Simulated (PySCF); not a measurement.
# C3H9CeO3 (Ce(OCH3)3): the cost of one run

Method: PBE0, Ce lcecp-1-SVP with ECP47, O def2-SVP, C def2-SVP, H def2-SVP; scalar-relativistic core potentials, no spin–orbit coupling; program: PySCF 2.14.0.

3 further runs of the same task are left out: 2 for a known fault of the program, 1 that didn't finish.

## Step 1: Starting geometry

16 atoms, charge 0, spin multiplicity 1.

Bond lengths: Ce1–O2 2.140 Å, Ce1–O7 2.140 Å, Ce1–O12 2.140 Å, O2–C3 1.410 Å, C3–H4 1.090 Å, C3–H5 1.090 Å, C3–H6 1.090 Å, O7–C8 1.410 Å, C8–H9 1.090 Å, C8–H10 1.090 Å, C8–H11 1.090 Å, O12–C13 1.410 Å, C13–H14 1.090 Å, C13–H15 1.090 Å, C13–H16 1.090 Å. Angles: O2–Ce1–O7 120.0°, O2–Ce1–O12 120.0°, O7–Ce1–O12 120.0°, Ce1–O2–C3 180.0°, O2–C3–H4 109.5°, O2–C3–H5 109.5°, O2–C3–H6 109.5°, H4–C3–H5 109.5°, H4–C3–H6 109.5°, H5–C3–H6 109.5°, Ce1–O7–C8 180.0°, O7–C8–H9 109.5°, O7–C8–H10 109.5°, O7–C8–H11 109.5°, H9–C8–H10 109.5°, H9–C8–H11 109.5°, H10–C8–H11 109.5°, Ce1–O12–C13 180.0° and more.

Geometry (Å):

```xyz
16

Ce    0.00000    0.00000    0.00000
O     2.13990    0.00000    0.00000
C     3.54990    0.00000    0.00000
H     3.91320    0.51380   -0.89000
H     3.91320    0.51380    0.89000
H     3.91320   -1.02770    0.00000
O    -1.06990    1.85320    0.00000
C    -1.77490    3.07430    0.00000
H    -2.40160    3.13200   -0.89000
H    -2.40160    3.13200    0.89000
H    -1.06660    3.90280    0.00000
O    -1.07000   -1.85320    0.00000
C    -1.77500   -3.07430    0.00000
H    -1.51160   -3.64580   -0.89000
H    -1.51160   -3.64580    0.89000
H    -2.84660   -2.87510    0.00000
```

Formal oxidation states: Ce +3. Each metal's 1 4f electrons lie in its core potential, so multiplicities, spins and levels count the valence alone.

## Step 2: SCF at the start, singlet

run.py (the lines that set the calculation)

```python
mol = gto.M(atom='''
Ce     0.00000     0.00000     0.00000
O      2.13990     0.00000     0.00000
C      3.54990     0.00000     0.00000
H      3.91320     0.51380    -0.89000
H      3.91320     0.51380     0.89000
H      3.91320    -1.02770     0.00000
O     -1.06990     1.85320     0.00000
C     -1.77490     3.07430     0.00000
H     -2.40160     3.13200    -0.89000
H     -2.40160     3.13200     0.89000
H     -1.06660     3.90280     0.00000
O     -1.07000    -1.85320     0.00000
C     -1.77500    -3.07430     0.00000
H     -1.51160    -3.64580    -0.89000
H     -1.51160    -3.64580     0.89000
H     -2.84660    -2.87510     0.00000''',
    basis={'Ce': 'lcecp-1-SVP', 'O': 'def2-SVP', 'C': 'def2-SVP', 'H': 'def2-SVP'},
    ecp={'Ce': 'lcecp-1-SVP'},
    charge=0, spin=0)
mf = dft.RKS(mol, xc='PBE0')
mf.grids.atom_grid = (50, 194)  # f atoms: unpruned, at least (60, 302)
mf = mf.density_fit()  # fitting sets: Ce AutoAux, O def2-universal-JKFIT, C def2-universal-JKFIT, H def2-universal-JKFIT
mf.conv_tol = 1e-08; mf.max_cycle = 55
mf.kernel(dm0)  # dm0: free metal ions and neutral atoms
```

On the command line:

```sh
$ OMP_NUM_THREADS=4 python run.py
```

Q: Estimate wall time and peak memory on 4 threads of AMD EPYC 7R43 (Zen 3), shared host.

About 8.1 s, with a peak of 1.1 GiB.
